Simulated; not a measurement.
# Ta2HN: the cost of one run

Program: an electronic-structure code. Level of theory: DFT PBE+D3(BJ), scalar-relativistic, plane waves, PAW. These are calculated values, not measurements.

28 further runs of the same task are left out: 1 that didn't finish, 27 set aside as unsound or not needed.

## (1) The starting structure

It takes space group Cm (No. 8, monoclinic). Conventional cell: a = 5.319 Å, b = 3.071 Å, c = 19.357 Å, α = 90.00°, β = 90.00°, γ = 90.00°. Ta (site symmetry m) is surrounded by 1 H at 1.79 Å and 3 N at 2.13 Å. Ta (site symmetry m) has 3 N at 2.13 Å as nearest neighbours. N (site symmetry m) has 6 Ta at 2.13 Å as nearest neighbours. H (site symmetry m) has 1 Ta at 1.79 Å as nearest neighbours.

Coordinates:

```
Ta N H
1.0
     3.07086    0.00000    0.00000
    -1.53543    2.65944    0.00000
     0.00000    0.00000   19.35702
Ta N H
2 1 1
Direct
  0.33333 0.66667 0.32841
  0.66667 0.33333 0.20664
  0.00000 0.00000 0.26753
  0.55556 0.44444 0.39763
```

This is the geometry of the first run shown, built on a cell relaxed beforehand with the same method.

## (2) The scan

Atoms count from 1 in the order of the input.

H is moved along a line over the surface and along the normal, above a rigid substrate.

First coordinate, position of H4 along the long diagonal of the hexagonal surface cell, from above Ta1: 9 values from 0.00 to 4.73 Å, periodic. Second coordinate, height of H4 above the plane of Ta1: 8 values from 0.51 to 3.77 Å.

Nothing else is relaxed. Points are written as (first, second).

## (3) The run at (1.18 Å, 1.34 Å)

A dipole layer in the vacuum cancels the field that periodic copies would set up if the slab's two faces differ.

File input.yaml:

```yaml
crystal:
  lattice:
    - [3.0708588097, 0.0, 0.0]
    - [-1.5354294049, 2.6594417407, 0.0]
    - [0.0, 0.0, 19.3570194332]
  atoms:
    - { symbol: Ta, position: [0.3333333333, 0.6666666667, 0.328409002] }
    - { symbol: Ta, position: [0.6666666667, 0.3333333333, 0.206643384] }
    - { symbol: "N", position: [0.0, 0.0, 0.267526193] }
    - { symbol: H, position: [0.5555555556, 0.4444444444, 0.3976345356], spin: 1.0 }
basis:
  ecutwfc: 420
kpoints:
  mp_grid: { grid: [9, 9, 1] }
hamiltonian:
  xc: pbe
  pseudopotentials: { kind: paw, paw: { folder: soft_1 } }
  dispersion: d3bj
scf:
  occupations: { method: gaussian, width: 0.1 }
output:
  forces: true
  eigenvalues: true
  populations: true
magnetization:
  spin_polarized: true
efield:
  axis: 3
  dipole_correction: true
  ramp_width: 0.04
```

On the command line:

```
> dft run input.yaml --threads 1 --pin off --max-ram 3072MiB --backend cpu --events-out ev --progress --plain --runs-dir out
```

What time and memory should one allow on 1 thread of Arm Neoverse V2, shared host?

About 29 s, with a peak of 0.43 GiB.
